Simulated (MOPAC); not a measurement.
# A workflow on C2H6Cl2Si2 (SMILES Cl[Si]1(Cl)CC[SiH2]1)

We compute a structure relaxation (singlet C2H6Cl2Si2, PM3), then the harmonic vibrations (singlet C2H6Cl2Si2, PM3), then energy and one-electron properties (singlet C2H6Cl2Si2, PM3), then the energy (triplet C2H6Cl2Si2, PM3), then a geometry optimisation (triplet C2H6Cl2Si2, PM3) of C2H6Cl2Si2. 

The calculation is run with MOPAC 23.2.5.

1 further run of the same task is left out (set aside as unsound or not needed).

## 1. The system as given

C2H6Cl2Si2: 12 atoms, total charge 0, spin state singlet. SMILES: `Cl[Si]1(Cl)CC[SiH2]1`. All atoms were displaced at random from a relaxed shape. The run starts from this shape.

Bond lengths: Cl1–Si2 2.031 Å, Si2–Cl3 1.962 Å, Si2–C4 1.917 Å, C4–C5 1.569 Å, Si2–Si6 2.241 Å, C5–Si6 1.949 Å, C4–H7 1.021 Å, C4–H8 1.203 Å, C5–H9 1.129 Å, C5–H10 1.066 Å, Si6–H11 1.478 Å, Si6–H12 1.510 Å. Some angles: Cl1–Si2–Cl3 109.6°, Cl1–Si2–C4 112.9°, Cl1–Si2–Si6 120.3°, Cl3–Si2–C4 111.7°, Cl3–Si2–Si6 119.2°, C4–Si2–Si6 79.3°, Si2–C4–C5 95.5°, C4–C5–Si6 97.9°, Si2–Si6–C5 76.0°, Si2–C4–H7 122.3°.

## 2. A geometry optimisation at PM3 (COSMO water) (run 1)

Contents of calc.mop:

```
PM3 EPS=78.4 GRADIENTS GNORM=0.1 CYCLES=300 SINGLET THREADS=1 AUX(PRECISION=6)
C2H6Cl2Si2 charge 0

Cl 0.458504 1 -2.922536 1 -1.074070 1
Si 0.617063 1 -1.265311 1 0.089066 1
Cl 2.119459 1 -1.474947 1 1.333053 1
C 0.761296 1 0.351063 1 -0.931451 1
C -0.076514 1 1.230054 1 0.061611 1
Si -1.221604 1 -0.180036 1 0.769288 1
H 1.663046 1 0.765450 1 -1.173193 1
H 0.096065 1 0.286071 1 -1.931650 1
H -0.702756 1 2.094616 1 -0.304732 1
H 0.451372 1 1.661676 1 0.881580 1
H -2.470186 1 -0.380892 1 0.003470 1
H -1.396180 1 -0.080339 1 2.266101 1
```

Command:

```sh
mopac calc.mop
```

calc.out:

```text
MOPAC v23.2.5
PM3 CALCULATION RESULTS

 *  PM3        - The PM3 Hamiltonian to be used
 *  SINGLET    - SPIN STATE DEFINED AS A SINGLET
 *  EPS=78.4   - USE COSMO IMPLICIT SOLVATION MODEL
 *  THREADS=1  - MULTI-THREADING NOT USED
 *  CYCLES=    - DO A MAXIMUM OF 300 STEPS
 *  GNORM      - EXIT WHEN GRADIENT NORM DROPS BELOW 0.100
 *  AUX        - OUTPUT AUXILIARY INFORMATION
 *  GRADIENTS  - ALL GRADIENTS TO BE PRINTED
PM3 EPS=78.4 GRADIENTS GNORM=0.1 CYCLES=300 SINGLET THREADS=1 AUX(PRECISION=6)
 C2H6Cl2Si2 charge 0

   ATOM   CHEMICAL          X               Y               Z
  NUMBER   SYMBOL      (ANGSTROMS)     (ANGSTROMS)     (ANGSTROMS)

     1      Cl          0.45850400  *  -2.92253600  *  -1.07407000  *
     2      Si          0.61706300  *  -1.26531100  *   0.08906600  *
     3      Cl          2.11945900  *  -1.47494700  *   1.33305300  *
     4       C          0.76129600  *   0.35106300  *  -0.93145100  *
     5       C         -0.07651400  *   1.23005400  *   0.06161100  *
     6      Si         -1.22160400  *  -0.18003600  *   0.76928800  *
     7       H          1.66304600  *   0.76545000  *  -1.17319300  *
     8       H          0.09606500  *   0.28607100  *  -1.93165000  *
     9       H         -0.70275600  *   2.09461600  *  -0.30473200  *
    10       H          0.45137200  *   1.66167600  *   0.88158000  *
    11       H         -2.47018600  *  -0.38089200  *   0.00347000  *
    12       H         -1.39618000  *  -0.08033900  *   2.26610100  *

          CARTESIAN COORDINATES

    NO.       ATOM           X           Y           Z

     1        Cl          0.4585     -2.9225     -1.0741
     2        Si          0.6171     -1.2653      0.0891
     3        Cl          2.1195     -1.4749      1.3331
     4         C          0.7613      0.3511     -0.9315
     5         C         -0.0765      1.2301      0.0616
     6        Si         -1.2216     -0.1800      0.7693
     7         H          1.6630      0.7655     -1.1732
     8         H          0.0961      0.2861     -1.9317
     9         H         -0.7028      2.0946     -0.3047
    10         H          0.4514      1.6617      0.8816
    11         H         -2.4702     -0.3809      0.0035
    12         H         -1.3962     -0.0803      2.2661

           Empirical Formula: C2 H6 Cl2 Si2  =    12 atoms

      MOLECULAR POINT GROUP   :   C1

 SINGLET STATE CALCULATION

      RHF CALCULATION, NO. OF DOUBLY OCCUPIED LEVELS = 18

          Geometry optimization using EF

          DIAGONAL MATRIX USED AS START HESSIAN

 CYCLE:     1 TIME:   0.008 TIME LEFT:  2.00D  GRAD.:   168.334 HEAT: -65.14754
 CYCLE:     2 TIME:   0.008 TIME LEFT:  2.00D  GRAD.:   124.039 HEAT: -72.53528
 CYCLE:     3 TIME:   0.016 TIME LEFT:  2.00D  GRAD.:    72.691 HEAT: -77.40507
 CYCLE:     4 TIME:   0.008 TIME LEFT:  2.00D  GRAD.:    43.972 HEAT: -78.86193
 CYCLE:     5 TIME:   0.008 TIME LEFT:  2.00D  GRAD.:    33.444 HEAT: -79.76860
 CYCLE:     6 TIME:   0.008 TIME LEFT:  2.00D  GRAD.:    43.507 HEAT: -80.10895
 CYCLE:     7 TIME:   0.008 TIME LEFT:  2.00D  GRAD.:    25.981 HEAT: -80.63775
 CYCLE:     8 TIME:   0.008 TIME LEFT:  2.00D  GRAD.:    36.714 HEAT: -80.67442
 CYCLE:     9 TIME:   0.008 TIME LEFT:  2.00D  GRAD.:    15.079 HEAT: -81.23669
 CYCLE:    10 TIME:   0.008 TIME LEFT:  2.00D  GRAD.:    14.353 HEAT: -81.51564
 CYCLE:    11 TIME:   0.008 TIME LEFT:  2.00D  GRAD.:    16.206 HEAT: -81.84008
 CYCLE:    12 TIME:   0.008 TIME LEFT:  2.00D  GRAD.:    11.983 HEAT: -82.15487
 CYCLE:    13 TIME:   0.000 TIME LEFT:  2.00D  GRAD.:    10.055 HEAT: -82.33503
 CYCLE:    14 TIME:   0.008 TIME LEFT:  2.00D  GRAD.:     8.249 HEAT: -82.55096
 CYCLE:    15 TIME:   0.008 TIME LEFT:  2.00D  GRAD.:     5.822 HEAT: -82.69288
 CYCLE:    16 TIME:   0.008 TIME LEFT:  2.00D  GRAD.:     4.224 HEAT: -82.74740
 CYCLE:    17 TIME:   0.008 TIME LEFT:  2.00D  GRAD.:     3.693 HEAT: -82.82963
 CYCLE:    18 TIME:   0.008 TIME LEFT:  2.00D  GRAD.:     3.432 HEAT: -82.86040
 CYCLE:    19 TIME:   0.008 TIME LEFT:  2.00D  GRAD.:     3.794 HEAT: -82.86800
 CYCLE:    20 TIME:   0.000 TIME LEFT:  2.00D  GRAD.:     2.861 HEAT: -82.88691
 CYCLE:    21 TIME:   0.008 TIME LEFT:  2.00D  GRAD.:     2.419 HEAT: -82.93077
 CYCLE:    22 TIME:   0.008 TIME LEFT:  2.00D  GRAD.:     2.852 HEAT: -82.95462
 CYCLE:    23 TIME:   0.008 TIME LEFT:  2.00D  GRAD.:     8.815 HEAT: -82.99046
 CYCLE:    24 TIME:   0.008 TIME LEFT:  2.00D  GRAD.:     4.645 HEAT: -83.05961
 CYCLE:    25 TIME:   0.008 TIME LEFT:  2.00D  GRAD.:     3.596 HEAT: -83.09269
 CYCLE:    26 TIME:   0.008 TIME LEFT:  2.00D  GRAD.:     9.864 HEAT: -83.12704
 CYCLE:    27 TIME:   0.008 TIME LEFT:  2.00D  GRAD.:     3.760 HEAT: -83.21072
 CYCLE:    28 TIME:   0.000 TIME LEFT:  2.00D  GRAD.:     3.057 HEAT: -83.22782
 CYCLE:    29 TIME:   0.023 TIME LEFT:  2.00D  GRAD.:     6.364 HEAT: -83.35950
 CYCLE:    30 TIME:   0.008 TIME LEFT:  2.00D  GRAD.:     3.869 HEAT: -83.39745
 CYCLE:    31 TIME:   0.008 TIME LEFT:  2.00D  GRAD.:     4.347 HEAT: -83.48126
 CYCLE:    32 TIME:   0.008 TIME LEFT:  2.00D  GRAD.:     3.055 HEAT: -83.50226
 CYCLE:    33 TIME:   0.008 TIME LEFT:  2.00D  GRAD.:     5.420 HEAT: -83.57554
 CYCLE:    34 TIME:   0.008 TIME LEFT:  2.00D  GRAD.:     3.356 HEAT: -83.60348
 CYCLE:    35 TIME:   0.000 TIME LEFT:  2.00D  GRAD.:     1.721 HEAT: -83.61234
 CYCLE:    36 TIME:   0.023 TIME LEFT:  2.00D  GRAD.:     1.592 HEAT: -83.62561
 CYCLE:    37 TIME:   0.008 TIME LEFT:  2.00D  GRAD.:     1.802 HEAT: -83.61673
 CYCLE:    38 TIME:   0.008 TIME LEFT:  2.00D  GRAD.:     2.387 HEAT: -83.62456
 CYCLE:    39 TIME:   0.008 TIME LEFT:  2.00D  GRAD.:     2.118 HEAT: -83.63493
 CYCLE:    40 TIME:   0.008 TIME LEFT:  2.00D  GRAD.:     2.117 HEAT: -83.64725
 CYCLE:    41 TIME:   0.000 TIME LEFT:  2.00D  GRAD.:     3.228 HEAT: -83.66000
 CYCLE:    42 TIME:   0.008 TIME LEFT:  2.00D  GRAD.:     2.003 HEAT: -83.67424
 CYCLE:    43 TIME:   0.008 TIME LEFT:  2.00D  GRAD.:     2.220 HEAT: -83.68836
 CYCLE:    44 TIME:   0.008 TIME LEFT:  2.00D  GRAD.:     1.756 HEAT: -83.69312
 CYCLE:    45 TIME:   0.008 TIME LEFT:  2.00D  GRAD.:     1.222 HEAT: -83.70076
 CYCLE:    46 TIME:   0.008 TIME LEFT:  2.00D  GRAD.:     1.719 HEAT: -83.69740
 CYCLE:    47 TIME:   0.008 TIME LEFT:  2.00D  GRAD.:     1.359 HEAT: -83.70093
 CYCLE:    48 TIME:   0.008 TIME LEFT:  2.00D  GRAD.:     2.010 HEAT: -83.70873
 CYCLE:    49 TIME:   0.008 TIME LEFT:  2.00D  GRAD.:     1.656 HEAT: -83.71028
 CYCLE:    50 TIME:   0.000 TIME LEFT:  2.00D  GRAD.:     1.721 HEAT: -83.72141
 CYCLE:    51 TIME:   0.008 TIME LEFT:  2.00D  GRAD.:     1.786 HEAT: -83.72205
 CYCLE:    52 TIME:   0.008 TIME LEFT:  2.00D  GRAD.:     3.936 HEAT: -83.72406
 CYCLE:    53 TIME:   0.008 TIME LEFT:  2.00D  GRAD.:     1.290 HEAT: -83.73905
 CYCLE:    54 TIME:   0.008 TIME LEFT:  2.00D  GRAD.:     0.914 HEAT: -83.73468
 CYCLE:    55 TIME:   0.008 TIME LEFT:  2.00D  GRAD.:     0.758 HEAT: -83.74245
 CYCLE:    56 TIME:   0.008 TIME LEFT:  2.00D  GRAD.:     1.408 HEAT: -83.74811
 CYCLE:    57 TIME:   0.008 TIME LEFT:  2.00D  GRAD.:     0.976 HEAT: -83.74949
 CYCLE:    58 TIME:   0.008 TIME LEFT:  2.00D  GRAD.:     0.569 HEAT: -83.74791
 CYCLE:    59 TIME:   0.008 TIME LEFT:  2.00D  GRAD.:     0.397 HEAT: -83.74905
 CYCLE:    60 TIME:   0.000 TIME LEFT:  2.00D  GRAD.:     0.451 HEAT: -83.75182
 CYCLE:    61 TIME:   0.008 TIME LEFT:  2.00D  GRAD.:     0.517 HEAT: -83.75254
 CYCLE:    62 TIME:   0.008 TIME LEFT:  2.00D  GRAD.:     2.488 HEAT: -83.75400
 CYCLE:    63 TIME:   0.008 TIME LEFT:  2.00D  GRAD.:     0.466 HEAT: -83.75446
 CYCLE:    64 TIME:   0.008 TIME LEFT:  2.00D  GRAD.:     0.498 HEAT: -83.75461
 CYCLE:    65 TIME:   0.008 TIME LEFT:  2.00D  GRAD.:     0.671 HEAT: -83.75655
 CYCLE:    66 TIME:   0.008 TIME LEFT:  2.00D  GRAD.:     0.417 HEAT: -83.75624
 CYCLE:    67 TIME:   0.008 TIME LEFT:  2.00D  GRAD.:     0.368 HEAT: -83.76049
 CYCLE:    68 TIME:   0.008 TIME LEFT:  2.00D  GRAD.:     0.225 HEAT: -83.75644
 CYCLE:    69 TIME:   0.008 TIME LEFT:  2.00D  GRAD.:     0.170 HEAT: -83.75620
 CYCLE:    70 TIME:   0.000 TIME LEFT:  2.00D  GRAD.:     0.154 HEAT: -83.75616
 CYCLE:    71 TIME:   0.008 TIME LEFT:  2.00D  GRAD.:     0.711 HEAT: -83.75922
 CYCLE:    72 TIME:   0.008 TIME LEFT:  2.00D  GRAD.:     0.197 HEAT: -83.75275
 CYCLE:    73 TIME:   0.008 TIME LEFT:  2.00D  GRAD.:     0.134 HEAT: -83.75534
 CYCLE:    74 TIME:   0.008 TIME LEFT:  2.00D  GRAD.:     0.127 HEAT: -83.75538
 CYCLE:    75 TIME:   0.008 TIME LEFT:  2.00D  GRAD.:     0.254 HEAT: -83.75581
 CYCLE:    76 TIME:   0.008 TIME LEFT:  2.00D  GRAD.:     0.233 HEAT: -83.75831
 CYCLE:    77 TIME:   0.008 TIME LEFT:  2.00D  GRAD.:     0.172 HEAT: -83.75894
 CYCLE:    78 TIME:   0.008 TIME LEFT:  2.00D  GRAD.:     2.031 HEAT: -83.75347
 CYCLE:    79 TIME:   0.008 TIME LEFT:  2.00D  GRAD.:     0.258 HEAT: -83.75939
 CYCLE:    80 TIME:   0.000 TIME LEFT:  2.00D  GRAD.:     0.260 HEAT: -83.75947
 CYCLE:    81 TIME:   0.008 TIME LEFT:  2.00D  GRAD.:     0.366 HEAT: -83.75894
 CYCLE:    82 TIME:   0.008 TIME LEFT:  2.00D  GRAD.:     0.202 HEAT: -83.75919
 CYCLE:    83 TIME:   0.008 TIME LEFT:  2.00D  GRAD.:     0.303 HEAT: -83.75128
 CYCLE:    84 TIME:   0.008 TIME LEFT:  2.00D  GRAD.:     0.134 HEAT: -83.75962

 HEAT OF FORMATION IS ESSENTIALLY STATIONARY

 -------------------------------------------------------------------------------
 PM3 EPS=78.4 GRADIENTS GNORM=0.1 CYCLES=300 SINGLET THREADS=1 AUX(PRECISION=6)
 C2H6Cl2Si2 charge 0

     GEOMETRY OPTIMISED USING EIGENVECTOR FOLLOWING (EF).
     SCF FIELD WAS ACHIEVED

                              PM3 CALCULATION

          FINAL HEAT OF FORMATION =        -83.75959 KCAL/MOL =    -350.45014 KJ/MOL
          VAN DER WAALS AREA      =        169.40 SQUARE ANGSTROMS

          DIELECTRIC ENERGY       =         -0.26052 EV
          COSMO AREA              =        169.40 SQUARE ANGSTROMS
          COSMO VOLUME            =        175.15 CUBIC ANGSTROMS

          GRADIENT NORM           =          0.13402          =       0.03869 PER ATOM
          IONIZATION POTENTIAL    =          8.789845 EV
          HOMO LUMO ENERGIES (EV) =         -8.790 -1.573
          NO. OF FILLED LEVELS    =         18
          MOLECULAR WEIGHT        =        157.1464         POINT GROUP:  Cs

          MOLECULAR DIMENSIONS (Angstroms)

            Atom       Atom       Distance
            H     9   Cl     3     5.21628
            H    12   Cl     1     4.88660
            H    11    H     7     4.36739

          SCF CALCULATIONS        =         92

          WALL-CLOCK TIME         =      0.641 SECONDS
          COMPUTATION TIME        =      0.640 SECONDS

       FINAL  POINT  AND  DERIVATIVES

   PARAMETER     ATOM    TYPE            VALUE        GRADIENT
      1          1 Cl    CARTESIAN X     0.482639     -0.028157  KCAL/ANGSTROM
      2          1 Cl    CARTESIAN Y    -2.852005     -0.011278  KCAL/ANGSTROM
      3          1 Cl    CARTESIAN Z    -1.200487      0.021574  KCAL/ANGSTROM
      4          2 Si    CARTESIAN X     0.626403      0.013049  KCAL/ANGSTROM
      5          2 Si    CARTESIAN Y    -1.244843      0.004998  KCAL/ANGSTROM
      6          2 Si    CARTESIAN Z     0.126889     -0.004104  KCAL/ANGSTROM
      7          3 Cl    CARTESIAN X     2.256058      0.036974  KCAL/ANGSTROM
      8          3 Cl    CARTESIAN Y    -1.788480      0.019888  KCAL/ANGSTROM
      9          3 Cl    CARTESIAN Z     1.312583     -0.037013  KCAL/ANGSTROM
     10          4  C    CARTESIAN X     0.832014     -0.034541  KCAL/ANGSTROM
     11          4  C    CARTESIAN Y     0.427403      0.007826  KCAL/ANGSTROM
     12          4  C    CARTESIAN Z    -0.735017     -0.005963  KCAL/ANGSTROM
     13          5  C    CARTESIAN X    -0.365629      0.000367  KCAL/ANGSTROM
     14          5  C    CARTESIAN Y     1.185371      0.026244  KCAL/ANGSTROM
     15          5  C    CARTESIAN Z    -0.227385     -0.015713  KCAL/ANGSTROM
     16          6 Si    CARTESIAN X    -1.264974      0.025737  KCAL/ANGSTROM
     17          6 Si    CARTESIAN Y    -0.023227      0.009962  KCAL/ANGSTROM
     18          6 Si    CARTESIAN Z     0.939148      0.029763  KCAL/ANGSTROM
     19          7  H    CARTESIAN X     1.788784      0.007684  KCAL/ANGSTROM
     20          7  H    CARTESIAN Y     0.905599      0.011357  KCAL/ANGSTROM
     21          7  H    CARTESIAN Z    -0.467048     -0.021884  KCAL/ANGSTROM
     22          8  H    CARTESIAN X     0.838485     -0.024232  KCAL/ANGSTROM
     23          8  H    CARTESIAN Y     0.318819      0.000462  KCAL/ANGSTROM
     24          8  H    CARTESIAN Z    -1.832258      0.012413  KCAL/ANGSTROM
     25          9  H    CARTESIAN X    -1.035934      0.021933  KCAL/ANGSTROM
     26          9  H    CARTESIAN Y     1.501383     -0.029783  KCAL/ANGSTROM
     27          9  H    CARTESIAN Z    -1.043080      0.037196  KCAL/ANGSTROM
     28         10  H    CARTESIAN X    -0.080965     -0.017806  KCAL/ANGSTROM
     29         10  H    CARTESIAN Y     2.102233     -0.051753  KCAL/ANGSTROM
     30         10  H    CARTESIAN Z     0.313773     -0.040172  KCAL/ANGSTROM
     31         11  H    CARTESIAN X    -2.614757     -0.008026  KCAL/ANGSTROM
     32         11  H    CARTESIAN Y    -0.451079      0.001801  KCAL/ANGSTROM
     33         11  H    CARTESIAN Z     0.492440      0.018251  KCAL/ANGSTROM
     34         12  H    CARTESIAN X    -1.273981      0.007019  KCAL/ANGSTROM
     35         12  H    CARTESIAN Y     0.365751      0.010276  KCAL/ANGSTROM
     36         12  H    CARTESIAN Z     2.372136      0.005651  KCAL/ANGSTROM

   ATOM   CHEMICAL          X               Y               Z
  NUMBER   SYMBOL      (ANGSTROMS)     (ANGSTROMS)     (ANGSTROMS)

     1      Cl          0.48263902  *  -2.85200548  *  -1.20048679  *
     2      Si          0.62640311  *  -1.24484270  *   0.12688880  *
     3      Cl          2.25605752  *  -1.78847959  *   1.31258293  *
     4       C          0.83201448  *   0.42740294  *  -0.73501742  *
     5       C         -0.36562924  *   1.18537092  *  -0.22738464  *
     6      Si         -1.26497422  *  -0.02322704  *   0.93914845  *
     7       H          1.78878415  *   0.90559921  *  -0.46704820  *
     8       H          0.83848516  *   0.31881920  *  -1.83225849  *
     9       H         -1.03593448  *   1.50138309  *  -1.04308042  *
    10       H         -0.08096461  *   2.10223280  *   0.31377319  *
    11       H         -2.61475669  *  -0.45107856  *   0.49244034  *
    12       H         -1.27398082  *   0.36575075  *   2.37213575  *

                             CARTESIAN COORDINATES

   1   Cl        0.482639017    -2.852005482    -1.200486792
   2   Si        0.626403115    -1.244842696     0.126888799
   3   Cl        2.256057519    -1.788479591     1.312582930
   4    C        0.832014484     0.427402944    -0.735017419
   5    C       -0.365629241     1.185370919    -0.227384645
   6   Si       -1.264974220    -0.023227037     0.939148445
   7    H        1.788784154     0.905599212    -0.467048200
   8    H        0.838485159     0.318819196    -1.832258494
   9    H       -1.035934480     1.501383089    -1.043080422
  10    H       -0.080964610     2.102232798     0.313773187
  11    H       -2.614756693    -0.451078557     0.492440343
  12    H       -1.273980816     0.365750751     2.372135747

           Empirical Formula: C2 H6 Cl2 Si2  =    12 atoms

      MOLECULAR POINT GROUP   :   Cs

                  EIGENVALUES
 -55.60261 -54.98485 -33.43794 -21.97356 -15.73238 -15.71659 -14.67917 -14.29000
 -12.76443 -12.65206 -12.23085 -11.76964 -11.18986 -11.04436 -10.95278 -10.83536
  -9.75370  -8.78984  -1.57264  -0.14696  -0.01453   0.67007   1.15519   1.84926
   2.28527   4.11985   4.27589   4.43386   4.97327   5.04435

              NET ATOMIC CHARGES AND DIPOLE CONTRIBUTIONS

  ATOM NO.   TYPE          CHARGE      No. of ELECS.   s-Pop       p-Pop
    1         Cl          -0.357301        7.3573     1.97051     5.38679
    2         Si           0.675227        3.3248     1.11992     2.20485
    3         Cl          -0.355070        7.3551     1.97041     5.38466
    4          C          -0.258018        4.2580     1.18198     3.07604
    5          C          -0.217229        4.2172     1.16810     3.04913
    6         Si           0.401477        3.5985     1.03591     2.56262
    7          H           0.087486        0.9125     0.91251
    8          H           0.086842        0.9132     0.91316
    9          H           0.077229        0.9228     0.92277
   10          H           0.076914        0.9231     0.92309
   11          H          -0.108922        1.1089     1.10892
   12          H          -0.108635        1.1086     1.10864
 DIPOLE           X         Y         Z       TOTAL
 POINT-CHG.    -3.013     3.988     0.465     5.020
 HYBRID         0.476     0.262    -0.451     0.706
 SUM           -2.537     4.251     0.014     4.950

          ATOMIC ORBITAL ELECTRON POPULATIONS

     Atom    s        px        py        pz
    1 Cl   1.97051   1.96464   1.66694   1.75521
    2 Si   1.11992   0.79250   0.70646   0.70590
    3 Cl   1.97041   1.64766   1.93203   1.80498
    4  C   1.18198   1.00267   1.03323   1.04014
    5  C   1.16810   1.00185   1.00705   1.04023
    6 Si   1.03591   0.88357   0.81450   0.86455
    7  H   0.91251
    8  H   0.91316
    9  H   0.92277
   10  H   0.92309
   11  H   1.10892
   12  H   1.10864

 *                    *
 * JOB ENDED NORMALLY *
 *                    *

 TOTAL JOB TIME:             0.64 SECONDS

 == MOPAC DONE ==
```

Wall time 0.67 s (1 thread of Arm Neoverse N1, shared host).

Steps, from the record of the run:

| step | energy from the first frame kept (eV) | largest force (eV/Å) |
| --- | --- | --- |
| 0 | 0.0000 | 5.2094 |
| 4 | -0.6340 | 0.8580 |
| 8 | -0.6977 | 0.3301 |
| 12 | -0.7453 | 0.2111 |
| 16 | -0.7668 | 0.0925 |
| 20 | -0.7712 | 0.0466 |
| 24 | -0.7782 | 0.0737 |
| 28 | -0.7897 | 0.1394 |
| 32 | -0.7991 | 0.1348 |
| 36 | -0.8009 | 0.0330 |
| 40 | -0.8028 | 0.0641 |
| 44 | -0.8045 | 0.0240 |
| 48 | -0.8050 | 0.0312 |
| 52 | -0.8062 | 0.0266 |
| 56 | -0.8067 | 0.0217 |
| 60 | -0.8068 | 0.0114 |
| 64 | -0.8070 | 0.0157 |
| 68 | -0.8069 | 0.0038 |
| 72 | -0.8069 | 0.0033 |
| 76 | -0.8071 | 0.0033 |
| 80 | -0.8071 | 0.0077 |
| 83 | -0.8071 | 0.0029 |

After the run. Bond lengths: Cl1–Si2 2.089 Å, Si2–Cl3 2.087 Å, Si2–C4 1.893 Å, C4–C5 1.506 Å, Si2–Si6 2.394 Å, C5–Si6 1.905 Å, C4–H7 1.103 Å, C4–H8 1.103 Å, C5–H9 1.102 Å, C5–H10 1.102 Å, Si6–H11 1.485 Å, Si6–H12 1.485 Å. Some angles: Cl1–Si2–Cl3 102.4°, Cl1–Si2–C4 113.4°, Cl1–Si2–Si6 123.6°, Cl3–Si2–C4 113.8°, Cl3–Si2–Si6 123.9°, C4–Si2–Si6 77.8°, Si2–C4–C5 101.8°, C4–C5–Si6 105.2°, Si2–Si6–C5 75.1°, Si2–C4–H7 111.5°.

## 3. The harmonic vibrations at PM3 (COSMO water) (run 2)

Contents of mol.mop:

```
PM3 THERMO(100,1000,300) FORCE CHARGE=0 EPS=78.4 ISOTOPE AUX(PRECISION=9) THREADS=1
C2H6Cl2Si2 charge 0

Cl 0.482639 1 -2.852005 1 -1.200487 1
Si 0.626403 1 -1.244843 1 0.126889 1
Cl 2.256058 1 -1.788480 1 1.312583 1
C 0.832014 1 0.427403 1 -0.735017 1
C -0.365629 1 1.185371 1 -0.227385 1
Si -1.264974 1 -0.023227 1 0.939148 1
H 1.788784 1 0.905599 1 -0.467048 1
H 0.838485 1 0.318819 1 -1.832258 1
H -1.035934 1 1.501383 1 -1.043080 1
H -0.080965 1 2.102233 1 0.313773 1
H -2.614757 1 -0.451079 1 0.492440 1
H -1.273981 1 0.365751 1 2.372136 1
```

Command:

```sh
mopac mol.mop
```

mol.out, cut to the lines that bear on the results:

```text
MOPAC v23.2.5
PM3 CALCULATION RESULTS
[...]
           Empirical Formula: C2 H6 Cl2 Si2  =    12 atoms
      MOLECULAR POINT GROUP   :   Cs
[...]
 DIPOLE           X         Y         Z       TOTAL
 POINT-CHG.     3.158    -3.894    -0.288     5.022
 HYBRID        -0.053     0.059     0.702     0.707
 SUM            3.105    -3.834     0.414     4.951
          GRADIENT NORM =   0.25551
[...]
         ENERGY IS NOT MEANINGFULL. ZERO POINT ENERGY PRINTED
[...]
 FREQUENCY          -155.75         C  4 -- C  5         +20.9% (-99.9%)      0.0%
[...]
 FREQUENCY            65.49         C  4 -- Si 6         +17.6% (412.8%)      0.0%
[...]
 FREQUENCY          3001.43         C  5 -- H 10         +40.1% ( 66.2%)     95.7%
[...]
 FREQUENCY          3020.32         C  4 -- H  7         +40.3% ( 66.0%)     96.9%
[...]
 FREQUENCY          3080.64         C  5 -- H  9         +47.4% ( 67.9%)     97.6%
[...]
 FREQUENCY          3094.25         C  4 -- H  8         +47.4% ( 67.9%)     97.6%
[...]
 * JOB ENDED NORMALLY *
[...]
```

It took 0.42 s on 1 thread of Arm Neoverse N1, shared host.

[end of part 1 of 3]
